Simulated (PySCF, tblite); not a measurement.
# C5H10BrFSi2: geometry, infrared bands and NMR shifts

Aim: predict the infrared bands and NMR shifts of C5H10BrFSi2 (`F/C(=C\[SiH2]C1CC1)[SiH2]Br`).

Computed with tblite 0.8.0 and PySCF 2.14.0, with density-fitted response routines of our own, on a single molecule in the gas phase. Atoms are numbered from 0 throughout.

## 1. Starting geometry

19 atoms, charge 0, multiplicity 1; geometry from: force field or distance geometry start.

Bonds of the start (Å): F0–C1 1.36, C1–C2 1.32, C2–Si3 1.82, Si3–C4 1.84, C4–C5 1.52, C5–C6 1.52, C1–Si7 1.86, Si7–Br8 2.25, C6–C4 1.50, C2–H9 1.09, Si3–H10 1.50, Si3–H11 1.48, C4–H12 1.12, C5–H13 1.10, C5–H14 1.11, C6–H15 1.13, C6–H16 1.10, Si7–H17 1.47, Si7–H18 1.49.

## 2. Geometry optimisation with GFN2-xTB

The job: settings as JSON, then the geometry in Å.

```
{"job": {"kind": "relax", "xc": "GFN2-xTB", "basis": "xTB"}, "charge": 0, "multiplicity": 1}
F      2.348000    -1.369400    -1.425500
C      2.054400    -0.525300    -0.400500
C      0.868200    -0.438600     0.173500
Si    -0.607500    -1.381400    -0.339200
C     -2.200200    -0.458800    -0.277100
C     -2.247800     0.990600    -0.741200
C     -2.449400     0.629500     0.724400
Si     3.462100     0.514400     0.235400
Br     4.497700     1.645600    -1.407000
H      0.757900     0.271600     0.995900
H     -0.663700    -2.592000     0.548200
H     -0.433200    -1.958200    -1.692700
H     -3.076400    -1.024500    -0.672600
H     -3.156200     1.372600    -1.236800
H     -1.314100     1.517700    -1.013500
H     -3.526800     0.717800     1.055800
H     -1.664100     1.021600     1.383000
H      2.913700     1.478800     1.204000
H      4.427500    -0.402900     0.893600
```

Command:

```console
> OMP_NUM_THREADS=1 python probes_run.py task.json out
```

One launch serves the whole session: the jobs run in the order shown.

Output:

```text
step      E/eV     max force
  0    -763.13868    2.417
  1    -763.34410    0.975
  2    -763.44901    0.542
  3    -763.48175    0.431
  4    -763.51511    0.393
  5    -763.53592    0.311
  6    -763.54974    0.233
  7    -763.55688    0.238
  8    -763.56352    0.203
  9    -763.56954    0.206
 10    -763.57456    0.204
 11    -763.57841    0.151
 12    -763.58144    0.158
 13    -763.58411    0.148
 14    -763.58646    0.155
 15    -763.58849    0.123
 16    -763.59044    0.119
 17    -763.59233    0.100
 18    -763.59393    0.095
 19    -763.59503    0.075
 20    -763.59582    0.070
 21    -763.59664    0.072
 22    -763.59760    0.082
 23    -763.59853    0.077
 24    -763.59925    0.049
 25    -763.59984    0.054
 26    -763.60050    0.084
 27    -763.60130    0.093
 28    -763.60204    0.070
 29    -763.60253    0.051
 30    -763.60295    0.065
 31    -763.60350    0.099
 32    -763.60425    0.103
 33    -763.60504    0.080
 34    -763.60564    0.054
 35    -763.60606    0.052
 36    -763.60647    0.073
 37    -763.60692    0.065
 38    -763.60737    0.045
 39    -763.60779    0.046
 40    -763.60826    0.053
 41    -763.60881    0.067
 42    -763.60940    0.059
 43    -763.60996    0.054
 44    -763.61056    0.061
 45    -763.61132    0.075
 46    -763.61225    0.082
 47    -763.61323    0.071
 48    -763.61424    0.083
 49    -763.61545    0.116
 50    -763.61706    0.120
 51    -763.61884    0.094
 52    -763.62030    0.081
 53    -763.62150    0.105
 54    -763.62227    0.150
 55    -763.62400    0.191
 56    -763.62585    0.131
 57    -763.62902    0.109
 58    -763.62962    0.062
 59    -763.63023    0.052
 60    -763.63179    0.076
 61    -763.63241    0.067
 62    -763.63315    0.066
 63    -763.63372    0.053
 64    -763.63432    0.053
 65    -763.63510    0.068
 66    -763.63593    0.064
 67    -763.63657    0.067
 68    -763.63697    0.045
 69    -763.63729    0.039
 70    -763.63764    0.060
 71    -763.63811    0.068
 72    -763.63878    0.083
 73    -763.63943    0.066
 74    -763.63999    0.056
 75    -763.64063    0.067
 76    -763.64114    0.064
 77    -763.64162    0.054
 78    -763.64202    0.076
 79    -763.64255    0.073
 80    -763.64312    0.045
 81    -763.64391    0.055
 82    -763.64432    0.061
 83    -763.64525    0.085
 84    -763.64604    0.096
 85    -763.64669    0.079
 86    -763.64758    0.073
 87    -763.64842    0.076
 88    -763.64912    0.074
 89    -763.65098    0.103
 90    -763.65283    0.124
 91    -763.65449    0.082
 92    -763.65478    0.237
 93    -763.65663    0.125
 94    -763.65780    0.104
 95    -763.65957    0.099
 96    -763.66079    0.120
 97    -763.66198    0.088
 98    -763.66293    0.082
 99    -763.66402    0.080
100    -763.66513    0.143
101    -763.66717    0.078
102    -763.66980    0.086
103    -763.67075    0.096
104    -763.67213    0.102
105    -763.67464    0.119
106    -763.67720    0.123
107    -763.67894    0.100
108    -763.68053    0.091
109    -763.68187    0.087
110    -763.68360    0.108
111    -763.68536    0.118
112    -763.68723    0.093
113    -763.68877    0.096
114    -763.68976    0.073
115    -763.69031    0.093
116    -763.69097    0.074
117    -763.69177    0.079
118    -763.69267    0.069
119    -763.69337    0.067
120    -763.69398    0.060
121    -763.69448    0.066
122    -763.69501    0.061
123    -763.69566    0.073
124    -763.69657    0.073
125    -763.69762    0.077
126    -763.69883    0.077
127    -763.69983    0.068
128    -763.70081    0.057
129    -763.70149    0.074
130    -763.70223    0.086
131    -763.70278    0.058
132    -763.70336    0.060
133    -763.70402    0.064
134    -763.70470    0.068
135    -763.70520    0.047
136    -763.70549    0.037
137    -763.70568    0.033
138    -763.70584    0.028
139    -763.70600    0.028
140    -763.70614    0.023
141    -763.70623    0.017
142    -763.70629    0.017
143    -763.70633    0.016
144    -763.70639    0.017
145    -763.70645    0.017
146    -763.70652    0.021
147    -763.70661    0.027
148    -763.70671    0.019
149    -763.70684    0.024
150    -763.70698    0.034
151    -763.70712    0.034
152    -763.70724    0.029
153    -763.70736    0.021
154    -763.70752    0.024
155    -763.70774    0.038
156    -763.70802    0.047
157    -763.70837    0.043
158    -763.70875    0.045
159    -763.70922    0.059
160    -763.70986    0.074
161    -763.71057    0.080
162    -763.71150    0.071
163    -763.71233    0.057
164    -763.71305    0.054
165    -763.71337    0.053
166    -763.71405    0.044
167    -763.71447    0.049
168    -763.71480    0.060
169    -763.71522    0.059
170    -763.71557    0.031
171    -763.71602    0.033
172    -763.71625    0.043
173    -763.71649    0.038
174    -763.71661    0.035
175    -763.71672    0.020
176    -763.71681    0.024
177    -763.71689    0.023
178    -763.71695    0.027
179    -763.71703    0.023
180    -763.71714    0.023
181    -763.71726    0.032
182    -763.71740    0.030
183    -763.71753    0.024
184    -763.71763    0.025
185    -763.71773    0.025
186    -763.71784    0.021
187    -763.71795    0.027
188    -763.71807    0.028
189    -763.71821    0.031
190    -763.71839    0.037
191    -763.71861    0.037
192    -763.71882    0.033
193    -763.71900    0.028
194    -763.71917    0.033
195    -763.71938    0.038
196    -763.71963    0.034
197    -763.71995    0.046
198    -763.72032    0.062
199    -763.72066    0.055
200    -763.72095    0.036
201    -763.72116    0.035
202    -763.72131    0.029
203    -763.72144    0.023
204    -763.72154    0.019
205    -763.72161    0.014
206    -763.72168    0.015
207    -763.72172    0.016
208    -763.72174    0.014
209    -763.72176    0.009
```

The steps of the relaxation: (not every step is listed)

| step | energy from step 0 (eV) | largest force (eV/Å) |
| --- | --- | --- |
| 0 | 0.0000 | 2.4166 |
| 1 | -0.2054 | 0.9751 |
| 2 | -0.3103 | 0.5419 |
| 3 | -0.3431 | 0.4313 |
| 4 | -0.3764 | 0.3928 |
| 5 | -0.3972 | 0.3110 |
| 6 | -0.4111 | 0.2332 |
| 7 | -0.4182 | 0.2384 |
| 8 | -0.4248 | 0.2026 |
| 27 | -0.4626 | 0.0932 |
| 46 | -0.4736 | 0.0817 |
| 65 | -0.4964 | 0.0679 |
| 84 | -0.5074 | 0.0957 |
| 103 | -0.5321 | 0.0963 |
| 122 | -0.5563 | 0.0613 |
| 141 | -0.5675 | 0.0174 |
| 160 | -0.5712 | 0.0738 |
| 179 | -0.5784 | 0.0228 |
| 198 | -0.5816 | 0.0621 |
| 204 | -0.5829 | 0.0187 |
| 205 | -0.5829 | 0.0142 |
| 206 | -0.5830 | 0.0153 |
| 207 | -0.5830 | 0.0158 |
| 208 | -0.5831 | 0.0142 |
| 209 | -0.5831 | 0.0093 |

Distances of close pairs at the start and the end, largest changes first:

```
   bond  before (Å)  after (Å)  change (Å)
 C2–Si3       1.825      1.891      +0.066
 C6–H15       1.131      1.080      -0.050
 Si3–C4       1.842      1.882      +0.040
Si3–H10       1.502      1.465      -0.037
 C4–H12       1.115      1.084      -0.032
  C5–C6       1.523      1.491      -0.031
Si7–H18       1.485      1.454      -0.031
Si7–Br8       2.247      2.216      -0.031
```

The final coordinates are the input of the step that follows.

## 3. Infrared spectrum with GFN2-xTB

The job: settings as JSON, then the geometry in Å.

```
{"job": {"kind": "ir", "xc": "GFN2-xTB", "basis": "xTB"}, "charge": 0, "multiplicity": 1}
F      2.259783    -1.971282     0.358153
C      2.039455    -0.647189     0.101187
C      0.827568    -0.264697    -0.279919
Si    -0.638122    -1.438207    -0.501835
C     -2.221522    -0.442069    -0.298122
C     -2.364250     0.933851    -0.888335
C     -2.280976     0.769889     0.591676
Si     3.602027     0.375046     0.383426
Br     3.043261     2.459882    -0.119653
H      0.697152     0.789211    -0.478788
H     -0.575105    -2.492045     0.514596
H     -0.551597    -2.002208    -1.856243
H     -3.126564    -1.038267    -0.315124
H     -3.315135     1.205319    -1.322856
H     -1.521629     1.367794    -1.405759
H     -3.174166     0.929598     1.177859
H     -1.378393     1.088989     1.092365
H      3.996784     0.383429     1.783732
H      4.671624     0.002208    -0.528656
```

Output:

```text
mode    cm-1     km/mol
  1       5.1      1.08
  2      31.2      5.50
  3      46.7      3.31
  4      58.6      4.16
  5      95.2      4.89
  6     130.7      2.88
  7     151.7      2.89
  8     231.4      0.13
  9     237.0      2.05
 10     307.4      6.81
 11     356.2     18.70
 12     365.7     10.85
 13     447.0     11.44
 14     494.7    181.76
 15     516.1     11.30
 16     572.5      0.61
 17     587.6      1.93
 18     629.5     91.06
 19     689.0    448.38
 20     726.1    204.91
 21     746.5    232.09
 22     765.9    127.20
 23     770.3    289.91
 24     783.3     98.00
 25     811.9     45.67
 26     821.9      7.34
 27     848.8      7.79
 28     958.6      0.01
 29    1003.9     19.09
 30    1026.8     14.86
 31    1032.9    178.85
 32    1070.0      1.36
 33    1073.1      0.27
 34    1111.6      0.09
 35    1160.0      0.22
 36    1235.8     26.85
 37    1248.4      4.37
 38    1352.2     12.60
 39    1453.2      0.08
 40    1493.8      0.96
 41    1638.0     37.38
 42    2213.7    315.54
 43    2252.6    249.45
 44    2336.5    292.73
 45    2351.2    166.76
 46    3032.5     38.87
 47    3070.3     16.28
 48    3076.6      2.51
 49    3079.8     21.36
 50    3083.4     32.84
 51    3096.7     94.90
```

Which atoms move in the most intense modes:

| cm⁻¹ | km/mol | atoms |
| --- | --- | --- |
| 495 | 181.8 | H11 23 %, H10 21 %, Si3 17 % |
| 689 | 448.4 | H17 31 %, H18 29 % |
| 726 | 204.9 | H10 21 %, H11 21 %, H18 10 %, H17 10 % |
| 746 | 232.1 | C2 30 %, F0 20 %, H10 16 % |
| 770 | 289.9 | H10 29 %, H11 28 %, H17 12 %, H18 12 % |
| 2214 | 315.5 | H11 96 % |
| 2253 | 249.4 | H10 96 % |
| 2336 | 292.7 | H17 65 %, H18 30 % |

## 4. Nuclear shieldings: PBE0/pcSseg-1

Settings changed since step 3:

```diff
@@ -1,2 +1,2 @@
-{"job": {"kind": "ir", "xc": "GFN2-xTB", "basis": "xTB"}, "charge": 0, "multiplicity": 1}
+{"job": {"kind": "nmr", "xc": "PBE0", "basis": "pcSseg-1"}, "charge": 0, "multiplicity": 1}
 F      2.259783    -1.971282     0.358153
```

With the program's defaults for keys left out, this is: GIAO PBE0/pcSseg-1 NMR shielding, non-relativistic, gas phase.

Output:

```text
coarse grid: 76080 points
cycle   1  E = -3448.2473389396  dE = -2.053e-01  |g| = 8.716e-01  |ddm| = 4.052e+00
cycle   2  E = -3448.1961822220  dE =  5.116e-02  |g| = 8.226e-01  |ddm| = 1.034e+00
cycle   3  E = -3448.3098469434  dE = -1.137e-01  |g| = 2.653e-01  |ddm| = 7.839e-01
cycle   4  E = -3448.3244608739  dE = -1.461e-02  |g| = 7.629e-02  |ddm| = 2.447e-01
cycle   5  E = -3448.3256610781  dE = -1.200e-03  |g| = 2.271e-02  |ddm| = 7.731e-02
cycle   6  E = -3448.3257541566  dE = -9.308e-05  |g| = 5.725e-03  |ddm| = 2.137e-02
cycle   7  E = -3448.3257607959  dE = -6.639e-06  |g| = 1.423e-03  |ddm| = 5.964e-03
final grid: 158296 points
cycle   8  E = -3448.3257186246  dE =  2.759e-07  |g| = 1.959e-03  |ddm| = 3.763e-03
cycle   9  E = -3448.3257178197  dE =  8.049e-07  |g| = 2.832e-03  |ddm| = 3.853e-03
cycle  10  E = -3448.3257194689  dE = -1.649e-06  |g| = 2.472e-04  |ddm| = 2.235e-03
cycle  11  E = -3448.3257194792  dE = -1.026e-08  |g| = 2.993e-05  |ddm| = 2.008e-04
cycle  12  E = -3448.3257194793  dE = -1.355e-10  |g| = 9.770e-06  |ddm| = 2.794e-05
converged SCF energy = -3448.3257194793

GIAO shielding tensors (ppm)
atom      isotropic    diamagn.    paramagn.     s11        s22        s33       span
  0 F      252.358     475.567    -223.209    106.197    258.973    391.905    285.707
  1 C        2.851     252.480    -249.629   -108.494     57.217     59.829    168.324
  2 C       62.991     264.984    -201.993    -71.101     83.378    176.696    247.797
  3 Si     404.204     880.953    -476.749    375.379    391.676    445.557     70.177
  4 C      194.565     256.757     -62.193    164.923    187.000    231.771     66.848
  5 C      184.122     253.947     -69.825    157.874    177.474    217.019     59.146
  6 C      183.358     251.237     -67.879    155.748    177.543    216.782     61.035
  7 Si     384.617     877.745    -493.128    354.582    367.013    432.256     77.675
  8 Br    2786.121    3126.321    -340.200   2610.141   2848.578   2899.645    289.503
  9 H       25.770      36.070     -10.299     20.275     21.495     35.541     15.266
 10 H       26.688      29.928      -3.240     22.495     25.986     31.583      9.088
 11 H       26.929      29.107      -2.178     23.009     25.399     32.379      9.370
 12 H       31.962      30.471       1.491     24.188     27.824     43.874     19.686
 13 H       30.977      30.075       0.902     24.577     26.385     41.969     17.393
 14 H       31.370      33.111      -1.740     24.443     29.506     40.161     15.718
 15 H       31.009      30.062       0.947     24.677     26.363     41.987     17.310
 16 H       31.415      33.259      -1.844     24.393     29.610     40.242     15.849
 17 H       26.365      26.789      -0.423     21.881     24.497     32.718     10.837
 18 H       26.376      26.069       0.307     21.672     24.581     32.874     11.203
```

Run time: 67 s. Hardware: 1 thread of Arm Neoverse V1, shared host; peak memory 1.1 GiB.

The references, computed at this level on geometries of the same kind, shield at (ppm): 1H TMS 31.72, 13C TMS 186.9, 29Si TMS 349.2, 19F CFCl3 170.9, 79Br HBr 2622. Their shielding less the atom's gives the shift. The references are single molecules in the gas phase, so shifts against H2O, NH3, PH3, H3PO4 or CFCl3 are not on the usual liquid scales and can be off by tens of ppm. Atoms listed in one row are averaged.

```
   atoms                               environment  σ (ppm)  δ (ppm)  δ scaled to CDCl3
      C1           fully substituted alkene carbon      2.9    184.1              177.7
      C2                                 alkene CH     63.0    123.9              119.0
  C5, C6                three-membered-ring carbon    183.7      3.2                1.2
      C4                three-membered-ring carbon    194.6     -7.6               -9.4
      H9                  hydrogen on an alkene CH    25.77     5.95               5.71
H17, H18     hydrogen on a silicon bonded to C, Br    26.37     5.35                  –
H10, H11       hydrogen on a silicon bonded to 2 C    26.81     4.91                  –
H13, H15  hydrogen on a three-membered-ring carbon    30.99     0.72               0.79
H14, H16  hydrogen on a three-membered-ring carbon    31.39     0.32               0.41
     H12  hydrogen on a three-membered-ring carbon    31.96    -0.25              -0.13
      F0                          vinylic fluorine    252.4    -81.4                  –
     Si7              silicon bonded to C, Br, 2 H    384.6    -35.5                  –
     Si3                silicon bonded to 2 C, 2 H    404.2    -55.0                  –
     Br8                      bromine bonded to Si     2786     -164                  –
```

The scaled column applies a straight-line fit of computed shieldings to shifts measured in CDCl3, with any fitted terms for Cl, Br or S neighbours, and one for carbons that bear F (root-mean-square error 0.16 ppm for H, 1.9 ppm for C).

Charges from the same density, by scheme (e):

```csv
atoms,Mulliken,IAO,Hirshfeld,ESP fit
F0,-0.29,-0.28,-0.09,-0.13
C1,0.01,0.02,-0.01,0.20
C2,-0.49,-0.46,-0.16,-0.39
Si3,0.78,0.77,0.34,0.34
C4,-0.54,-0.42,-0.13,-0.23
"C5, C6",-0.21,-0.28,-0.09,-0.29
Si7,0.74,0.73,0.34,0.05
Br8,-0.37,-0.26,-0.10,-0.13
```

Mayer bond orders: F0–C1 0.89, C1–C2 1.85, C2–Si3 0.82, Si3–C4 0.88, C4–C5 0.95, C5–C6 0.97, C1–Si7 0.88, Si7–Br8 0.93, C6–C4 0.96.

Ring of atoms C4, C5, C6: NICS(0) -45.5, NICS(1) -8.6, NICS(1)zz -25.8 ppm (means of both faces).

In rings of three or four atoms NICS is ruled by the nearby σ bonds, so it says little on aromaticity.

The fields below are evaluated on a grid from the run's orbitals.

Frontier orbitals at PBE0/pcSseg-1, with the share of their density that lies nearest to each atom:

```csv
orbital,energy (eV),lies on
HOMO,-7.87,"C1, C2 about 31 % each; F0 11 %; H11 8 %"
LUMO,-0.92,"C1, C2 about 29 % each; Si7 7 %"
```

ELF in a plane through or near 6 of the atoms.

Ten even steps from ' ' (0.00) to '@' (1.00):
```
                                                        
              ......                                    
          ..--====--::                                  
        ..==##%%%%##++--                                
        ::++%%##++%%##++                                
        ..==##++::**%%++            ..                  
          ..**##**##**..          ::++::..              
          ..--++##==    ##**    ..**@@++::..            
        ::::::==..::  ::@@%%::  ..++%%==::              
      ..**++++**::##--++####::  ..==**::                
      ::**##..::@@**--%%::####--##----**++..            
      ..--==..::==::..##**@@--..@@##==@@@@%%            
                ::##==::==++::##==%%##@@@@@@            
              ==%%####::  ::  ::..--::%%@@**            
              --**%%##--  **%%##--..    ..              
              ..::==--..  ++####--                      
                          ..::::                        
                                                        
                                                        
                                                        
```
The map spans 14.4 Å across and 10.1 Å up, centred on the molecule. Atoms in the plane (x, y in Å): C1 (-2.1, -0.6), C2 (-0.8, -0.3), Si3 (0.6, -1.5), C4 (2.2, -0.5), Si7 (-3.6, 0.5), H12 (3.1, -1.1).

log10 of the density (e/Å³) in the same plane.

Ten even steps from '0' (-4.0) to '9' (1.5):
```
0000001111000000000000000000
0000012333210000000000000000
0000134444321000000000000000
0001345665442000011000000000
0001346777543101223221000000
0002346787643212344332100000
0012346776544333455543210000
0013456665545544567654210000
0123557865556654577654210000
0124568976667654677654210000
0123566677778766678654210000
0113445567777766777764210000
0012334567766679666764210000
0001123578765677655553200000
0000002467654566543332000000
0000001345543555442210000000
0000000123322344321000000000
0000000000001222210000000000
0000000000000111100000000000
0000000000000000000000000000
```
The map spans 14.4 Å across and 10.1 Å up, centred on the molecule. Atoms in the plane (x, y in Å): C1 (-2.1, -0.6), C2 (-0.8, -0.3), Si3 (0.6, -1.5), C4 (2.2, -0.5), Si7 (-3.6, 0.5), H12 (3.1, -1.1).

On the surface of density 0.002 e/bohr³ the electrostatic potential runs from -0.65 V near F0 to 1.28 V near H17.

## 5. Results

```
                                                               quantity                                    value
                              strongest single infrared mode (GFN2-xTB)                     689 cm⁻¹, 448 km/mol
                                           zero-point energy (GFN2-xTB)                            81.0 kcal/mol
13C shifts against TMS (PBE0/pcSseg-1, means over atoms taken as alike)              184.1, 123.9, 3.2, -7.6 ppm
 1H shifts against TMS (PBE0/pcSseg-1, means over atoms taken as alike)  5.95, 5.35, 4.91, 0.72, 0.32, -0.25 ppm
                               19F shifts against CFCl3 (PBE0/pcSseg-1)                                -81.4 ppm
                                29Si shifts against TMS (PBE0/pcSseg-1)                         -35.5, -55.0 ppm
                                79Br shifts against HBr (PBE0/pcSseg-1)                                 -164 ppm
                                  surface potential, least and greatest                       -0.65 V and 1.28 V
```

**Reading.** The optimisation took 209 steps and gained 0.583 eV; among the close pairs (by a distance rule), C2–Si3 changed most, from 1.825 to 1.891 Å. No mode is imaginary among the 51: a minimum at this level. Unscaled tight-binding wavenumbers are off by several per cent, some by more. Its intensities can rank the bands wrongly. H9 (hydrogen on an alkene CH) lies farthest downfield among hydrogen, at 5.95 ppm; olefinic region. At PBE0/pcSseg-1, counted by nearest atom on the grid, the HOMO lies on C1, C2 about 31 % each; F0 11 %, the LUMO on C1, C2 about 29 % each; Si7 7 %. Spin-orbit coupling is left out, which matters for shieldings and couplings at and beside the heavy atoms.
